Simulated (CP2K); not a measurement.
# C4F8 (octafluorocyclobutane): GFN1-xTB

Aim: the energy difference between two shapes of C4F8 (octafluorocyclobutane) at GFN1-xTB, from 2 runs. 

The calculation is run with CP2K 2026.2.

3 further runs of the same task are left out: 1 that didn't finish, 2 set aside as unsound or not needed.

### Step 1. The molecule

C4F8: 12 atoms, total charge 0, spin state singlet. As SMILES, `FC1(F)C(F)(F)C(F)(F)C1(F)F`. The coordinates come from a GFN2-xTB relaxation.

Bond lengths: F1–C2 1.334 Å, C2–F3 1.334 Å, C2–C4 1.569 Å, C4–F5 1.335 Å, C4–F6 1.335 Å, C4–C7 1.569 Å, C7–F8 1.334 Å, C7–F9 1.335 Å, C2–C10 1.569 Å, C7–C10 1.568 Å, C10–F11 1.334 Å, C10–F12 1.334 Å. Some angles: F1–C2–F3 108.4°, F1–C2–C4 114.3°, F1–C2–C10 114.4°, F3–C2–C4 114.5°, F3–C2–C10 114.5°, C4–C2–C10 90.0°, C2–C4–F5 114.4°, C2–C4–F6 114.5°, C2–C4–C7 90.0°, F5–C4–F6 108.3°.

### Step 2. A single-point energy at GFN1-xTB

molecule.pdb

```
HETATM    1 F    MOL A   1       1.740   1.091   0.714  1.00  0.00           F
HETATM    2 C    MOL A   1       0.920   0.584  -0.208  1.00  0.00           C
HETATM    3 F    MOL A   1       1.395   0.900  -1.414  1.00  0.00           F
HETATM    4 C    MOL A   1      -0.593   0.937   0.008  1.00  0.00           C
HETATM    5 F    MOL A   1      -1.188   1.488  -1.052  1.00  0.00           F
HETATM    6 F    MOL A   1      -0.836   1.705   1.072  1.00  0.00           F
HETATM    7 C    MOL A   1      -0.918  -0.584   0.215  1.00  0.00           C
HETATM    8 F    MOL A   1      -1.754  -1.100  -0.687  1.00  0.00           F
HETATM    9 F    MOL A   1      -1.374  -0.887   1.433  1.00  0.00           F
HETATM   10 C    MOL A   1       0.592  -0.938  -0.016  1.00  0.00           C
HETATM   11 F    MOL A   1       0.822  -1.690  -1.094  1.00  0.00           F
HETATM   12 F    MOL A   1       1.194  -1.506   1.030  1.00  0.00           F
END
```

mol.inp

```
&FORCE_EVAL
    METHOD QS
    &DFT
        &QS
            METHOD XTB
            EPS_DEFAULT 1.0E-10
            &XTB
                GFN_TYPE 1
                CHECK_ATOMIC_CHARGES F
            &END XTB
        &END QS
        # cluster boundary conditions
        &POISSON
            PERIODIC NONE
            POISSON_SOLVER ANALYTIC
        &END POISSON
        &SCF
            SCF_GUESS ATOMIC
            EPS_SCF 1.0E-06
            MAX_SCF 150
            &DIAGONALIZATION
                ALGORITHM STANDARD
            &END DIAGONALIZATION
            &MIXING
                METHOD DIRECT_P_MIXING
                ALPHA 0.4
            &END MIXING
        &END SCF
        &PRINT
            &MOMENTS
                PERIODIC F
                REFERENCE COM
                MAX_MOMENT 1
            &END MOMENTS
            &MO ON
                ENERGIES T
                OCCUPATION_NUMBERS T
                NDIGITS 6
                &EACH
                    QS_SCF 0
                &END EACH
                ADD_LAST NUMERIC
            &END MO
            &HIRSHFELD OFF
            &END HIRSHFELD
        &END PRINT
    &END DFT
    # atoms, cell and kinds
    &SUBSYS
        &CELL
            ABC 13.5 13.4 12.8
            PERIODIC NONE
        &END CELL
        &TOPOLOGY
            COORD_FILE_NAME molecule.pdb
            COORD_FILE_FORMAT PDB
            CONN_FILE_FORMAT OFF
            &CENTER_COORDINATES
            &END CENTER_COORDINATES
        &END TOPOLOGY
    &END SUBSYS
&END FORCE_EVAL

&GLOBAL
    PROJECT_NAME mol
    RUN_TYPE ENERGY
    PRINT_LEVEL MEDIUM
&END GLOBAL
```

Command:

```console
OMP_NUM_THREADS=1 cp2k.psmp -i mol.inp -o mol.out
```

Log:

```text
CP2K| version string:                                       CP2K version 2026.2
 CP2K| Input file name                                                   mol.inp

 GLOBAL| Basis set file name                                           BASIS_SET
 GLOBAL| Potential file name                                           POTENTIAL
 GLOBAL| Coordinate file name                                       molecule.pdb
 GLOBAL| Method name                                                        CP2K
 GLOBAL| Project name                                                        mol
 GLOBAL| Run type                                                         ENERGY
 GLOBAL| FFT library                                                       FFTW3
 GLOBAL| Diagonalization library                                       ScaLAPACK
 GLOBAL| Global print level                                               MEDIUM
 GLOBAL| Total number of message passing processes                             1
 GLOBAL| Number of threads for this process                                    1
 GLOBAL| CPU model name                                                  UNKNOWN

 CELL| Volume [angstrom^3]:                                          2315.520000
 CELL| Vector a [angstrom]:      13.500     0.000     0.000   |a| =    13.500000
 CELL| Vector b [angstrom]:       0.000    13.400     0.000   |b| =    13.400000
 CELL| Vector c [angstrom]:       0.000     0.000    12.800   |c| =    12.800000
 CELL| Angle (b,c), alpha [degree]:                                    90.000000
 CELL| Angle (a,c), beta  [degree]:                                    90.000000
 CELL| Angle (a,b), gamma [degree]:                                    90.000000
 CELL| Numerically orthorhombic:                                             YES
 CELL| Periodicity                                                          NONE

 xTB| Parameter file                                             xTB1_parameters
 xTB| Basis expansion STO-NG                                                   6
 xTB| Basis expansion STO-NG for Hydrogen                                      4
 xTB| Repulsive pair potential accuracy                               0.1000E-09
 xTB| Repulsive enhancement factor                                      0.000000
 xTB| Halogen interaction potential                                            T
 xTB| Halogen interaction potential cutoff radius                         20.000
 xTB| Nonbonded interactions                                                   F
 xTB| vdW potential type:                                              DFTD3(BJ)
 xTB| D3 Dispersion: Parameter                                         dftd3.dat
 xTB| Huckel constants ks kp kd                        1.850     2.250     2.000
 xTB| Huckel constants ksp k2sh                                  2.080     2.850
 xTB| Mataga-Nishimoto exponent                                            2.000
 xTB| Repulsion potential exponent                                         1.500
 xTB| Coordination number scaling kcn(s) kcn(p) kc     0.006    -0.003    -0.005
 xTB| Electronegativity scaling                                           -0.007
 xTB| Halogen potential scaling kxr kx2                          1.300     0.440
 xTB| SCC mixer:                                                       AUTO
 xTB| tblite accuracy:                                                 1.000E+00
 xTB| tblite SCC mixer damping:                                            0.400
 xTB| tblite SCC mixer iterations:                                           250
 xTB| tblite SCC mixer memory:                                               250
 xTB| tblite SCC mixer solver:                                         GVD
 xTB| tblite SCC mixer omega0:                                         1.000E-02
 xTB| tblite SCC mixer min weight:                                     1.000E+00
 xTB| tblite SCC mixer max weight:                                     1.000E+05
 xTB| tblite SCC mixer weight factor:                                  1.000E-02

 vdW POTENTIAL|                                                   Pair Potential
 vdW POTENTIAL|          DFT-D3 (Version 3.1)
 vdW POTENTIAL|          Potential Form: S. Grimme et al, JCP 132: 154104 (2010)
 vdW POTENTIAL|          BJ Damping: S. Grimme et al, JCC 32: 1456 (2011)
 vdW POTENTIAL|          Cutoff Radius [Bohr]:                             15.00
 vdW POTENTIAL|          s6 Scaling Factor:                               1.0000
 vdW POTENTIAL|          a1 Damping Factor:                               0.6300
 vdW POTENTIAL|          s8 Scaling Factor:                               2.4000
 vdW POTENTIAL|          a2 Damping Factor:                               5.0000
 vdW POTENTIAL|          Cutoff for CN calculation:                   0.1000E-05

 ATOMIC KIND INFORMATION

  1. Atomic kind: F                                     Number of atoms:       8

     Orbital Basis Set                                           Fluorine_STO-6G

       Number of orbital shell sets:                                           2
       Number of orbital shells:                                               2
       Number of primitive Cartesian functions:                               12
       Number of Cartesian basis functions:                                    4
       Number of spherical basis functions:                                    4
       Norm type:                                                              2

     AE Potential information for                                       Fluorine
       Gaussian exponent of the core charge distribution:               3.858025
       Electronic configuration (s p d ...):                       2   5   0   0

  2. Atomic kind: C                                     Number of atoms:       4

     Orbital Basis Set                                             Carbon_STO-6G

       Number of orbital shell sets:                                           2
       Number of orbital shells:                                               2
       Number of primitive Cartesian functions:                               12
       Number of Cartesian basis functions:                                    4
       Number of spherical basis functions:                                    4
       Norm type:                                                              2

     AE Potential information for                                         Carbon
       Gaussian exponent of the core charge distribution:               3.373250
       Electronic configuration (s p d ...):                       2   2   0   0

 MOLECULE KIND INFORMATION

 All atoms are their own molecule, skipping detailed information

 TOTAL NUMBERS AND MAXIMUM NUMBERS

  Total number of            - Atomic kinds:                                   2
                             - Atoms:                                         12
                             - Shell sets:                                    24
                             - Shells:                                        24
                             - Primitive Cartesian functions:                144
                             - Cartesian basis functions:                     48
                             - Spherical basis functions:                     48

  Maximum angular momentum of the orbital basis functions:                     1

 MODULE QUICKSTEP: ATOMIC COORDINATES IN ANGSTROM

   Atom Kind Element         X             Y             Z       Z(eff)     Mass
      1    1 F     9      8.497000      7.783500      7.104500   7.0000  18.9984
      2    2 C     6      7.677000      7.276500      6.182500   4.0000  12.0107
      3    1 F     9      8.152000      7.592500      4.976500   7.0000  18.9984
      4    2 C     6      6.164000      7.629500      6.398500   4.0000  12.0107
      5    1 F     9      5.569000      8.180500      5.338500   7.0000  18.9984
      6    1 F     9      5.921000      8.397500      7.462500   7.0000  18.9984
      7    2 C     6      5.839000      6.108500      6.605500   4.0000  12.0107
      8    1 F     9      5.003000      5.592500      5.703500   7.0000  18.9984
      9    1 F     9      5.383000      5.805500      7.823500   7.0000  18.9984
     10    2 C     6      7.349000      5.754500      6.374500   4.0000  12.0107
     11    1 F     9      7.579000      5.002500      5.296500   7.0000  18.9984
     12    1 F     9      7.951000      5.186500      7.420500   7.0000  18.9984

 SCF PARAMETERS         Density guess:                                    ATOMIC
                        --------------------------------------------------------
                        max_scf:                                             150
                        max_scf_history:                                       0
                        max_diis:                                              4
                        --------------------------------------------------------
                        eps_scf:                                        1.00E-06
                        eps_scf_history:                                0.00E+00
                        eps_diis:                                       1.00E-01
                        eps_eigval:                                     1.00E-05
                        --------------------------------------------------------
                        level_shift [a.u.]:                             0.000000
                        --------------------------------------------------------
                        Mixing method:                           DIRECT_P_MIXING
                        --------------------------------------------------------
                        No outer SCF

 PW_GRID| Information for grid number                                          1
 PW_GRID| Cutoff [a.u.]                                                      1.0
 PW_GRID| spherical cutoff:                                                   NO
 PW_GRID|   Bounds   1             -6       5                Points:          12
 PW_GRID|   Bounds   2             -6       5                Points:          12
 PW_GRID|   Bounds   3             -6       5                Points:          12
 PW_GRID| Volume element (a.u.^3)   9.043         Volume (a.u.^3)     15625.9037
 PW_GRID| Grid span                                                    FULLSPACE

 POISSON| Solver                                                        ANALYTIC
 POISSON| Periodicity                                                       NONE

 Extrapolation method: initial_guess

 Number of electrons:                                                         72
 Number of occupied orbitals:                                                 36
 Number of molecular orbitals:                                                36

 Number of orbital functions:                                                 48
 Number of independent orbital functions:                                     48

 SCF WAVEFUNCTION OPTIMIZATION

  Step     Update method      Time    Convergence         Total energy    Change
  ------------------------------------------------------------------------------
     1 P_Mix/Diag. 0.40E+00    0.0     0.74036073       -48.9681285279 -4.90E+01
     2 P_Mix/Diag. 0.40E+00    0.0     0.20834730       -49.0142953630 -4.62E-02
     3 P_Mix/Diag. 0.40E+00    0.0     0.03887987       -49.2280734197 -2.14E-01
     4 DIIS/Diag.  0.53E-02    0.0     0.02250486       -49.3574877667 -1.29E-01
     5 DIIS/Diag.  0.79E-03    0.0     0.00093113       -49.5516410064 -1.94E-01
     6 DIIS/Diag.  0.10E-02    0.0     0.00067803       -49.5516397761  1.23E-06
     7 DIIS/Diag.  0.30E-03    0.0     0.00012023       -49.5516426363 -2.86E-06
     8 DIIS/Diag.  0.63E-04    0.0     0.00003231       -49.5516428751 -2.39E-07
     9 DIIS/Diag.  0.15E-05    0.0     0.00000095       -49.5516428864 -1.13E-08

  *** SCF run converged in     9 steps ***

  Core Hamiltonian energy:                                    -49.81293624431889
  Repulsive potential energy:                                   0.11262497689886
  Electronic energy:                                            0.14674289775482
  DFTB3 3rd order energy:                                       0.00629511036816
  Dispersion energy:                                           -0.00436962713828
  Correction for halogen bonding:                               0.00000000000000

  Total energy:                                               -49.55164288643533

 MULLIKEN POPULATION ANALYSIS

  # Atom   Element   Kind        Atomic population                    Net charge
       1     F          1                 7.208641                     -0.208641
       3     F          1                 7.208476                     -0.208476
       5     F          1                 7.208816                     -0.208816
       6     F          1                 7.208482                     -0.208482
       8     F          1                 7.208067                     -0.208067
       9     F          1                 7.209214                     -0.209214
      11     F          1                 7.208889                     -0.208889
      12     F          1                 7.208289                     -0.208289
       2     C          2                 3.582683                      0.417317
       4     C          2                 3.582942                      0.417058
       7     C          2                 3.582849                      0.417151
      10     C          2                 3.582652                      0.417348
 # Total charge                          72.000000                      0.000000

 TB_DIPOLE| Dipole type                                             non-periodic
 TB_DIPOLE| Ref. Point [Bohr]      12.76881347      12.64705816      12.07654035
 TB_DIPOLE| Moment [a.u.]           0.00236828      -0.00165311      -0.00251956
 TB_DIPOLE| Moment [Debye]          0.00601957      -0.00420179      -0.00640408
 TB_DIPOLE| Derivative [a.u.]       0.00000000       0.00000000       0.00000000

 MO| EIGENVALUES AND OCCUPATION NUMBERS
 MO|
 MO|  Index      Eigenvalue [a.u.]        Eigenvalue [eV]             Occupation
 MO|      1              -0.953107             -25.935373               2.000000
 MO|      2              -0.953052             -25.933872               2.000000
 MO|      3              -0.952788             -25.926679               2.000000
 MO|      4              -0.952430             -25.916931               2.000000
 MO|      5              -0.950335             -25.859937               2.000000
 MO|      6              -0.945193             -25.720017               2.000000
 MO|      7              -0.945164             -25.719226               2.000000
 MO|      8              -0.939046             -25.552744               2.000000
 MO|      9              -0.822022             -22.368355               2.000000
 MO|     10              -0.755002             -20.544645               2.000000
 MO|     11              -0.754939             -20.542925               2.000000
 MO|     12              -0.728492             -19.823289               2.000000
 MO|     13              -0.718019             -19.538289               2.000000
 MO|     14              -0.706768             -19.232136               2.000000
 MO|     15              -0.698799             -19.015279               2.000000
 MO|     16              -0.689809             -18.770650               2.000000
[... 12 lines of this table left out ...]
 MO|     29              -0.612753             -16.673861               2.000000
 MO|     30              -0.611172             -16.630848               2.000000
 MO|     31              -0.608928             -16.569765               2.000000
 MO|     32              -0.608892             -16.568804               2.000000
 MO|     33              -0.607095             -16.519890               2.000000
 MO|     34              -0.557160             -15.161100               2.000000
 MO|     35              -0.557025             -15.157412               2.000000
 MO|     36              -0.531857             -14.472576               2.000000
 MO| Sum:                                                              72.000000
 MO| E(Fermi):           -0.531857 a.u.        -14.472576 eV

 ENERGY| Total FORCE_EVAL ( QS ) energy [hartree]            -49.551642886435332

 MEMORY| Estimated peak process memory [MiB]                                 150

 -------------------------------------------------------------------------------
 ----                             MULTIGRID INFO                            ----
 -------------------------------------------------------------------------------
 total grid count     :           600              cutoff [a.u.]            1.00

 -------------------------------------------------------------------------------
 -                                                                             -
 -                                T I M I N G                                  -
 -                                                                             -
 -------------------------------------------------------------------------------
 SUBROUTINE                       CALLS  ASD         SELF TIME        TOTAL TIME
                                MAXIMUM       AVERAGE  MAXIMUM  AVERAGE  MAXIMUM
 CP2K                                 1  1.0    0.006    0.006    0.137    0.137
 qs_init_subsys                       1  2.0    0.002    0.002    0.103    0.103
 qs_dispersion_pairpot_init           1  3.0    0.095    0.095    0.095    0.095
 qs_energies                          1  2.0    0.000    0.000    0.025    0.025
 scf_env_do_scf                       1  3.0    0.000    0.000    0.020    0.020
 scf_env_do_scf_inner_loop            9  4.0    0.001    0.001    0.020    0.020
 qs_scf_new_mos                       9  5.0    0.000    0.000    0.016    0.016
 calculate_dm_sparse                 10  6.0    0.000    0.000    0.007    0.007
 cp_dbcsr_plus_fm_fm_t               10  7.0    0.000    0.000    0.006    0.006
 eigensolver                         10  6.0    0.001    0.001    0.005    0.005
 dbcsr_multiply_generic              10  8.0    0.000    0.000    0.005    0.005
 cp_fm_syevd                         10  7.0    0.004    0.004    0.004    0.004
 parser_read_line                   253  3.2    0.000    0.000    0.004    0.004
 parser_read_line_low                 3  5.0    0.004    0.004    0.004    0.004
 copy_dbcsr_to_fm                    19  6.3    0.000    0.000    0.004    0.004
 -------------------------------------------------------------------------------

 -------------------------------------------------------------------------------
```

Wall time 0.5 s (1 thread of Arm Neoverse N1, shared host); peak memory 0.15 GiB.

(Continued in part 2 of 2.)
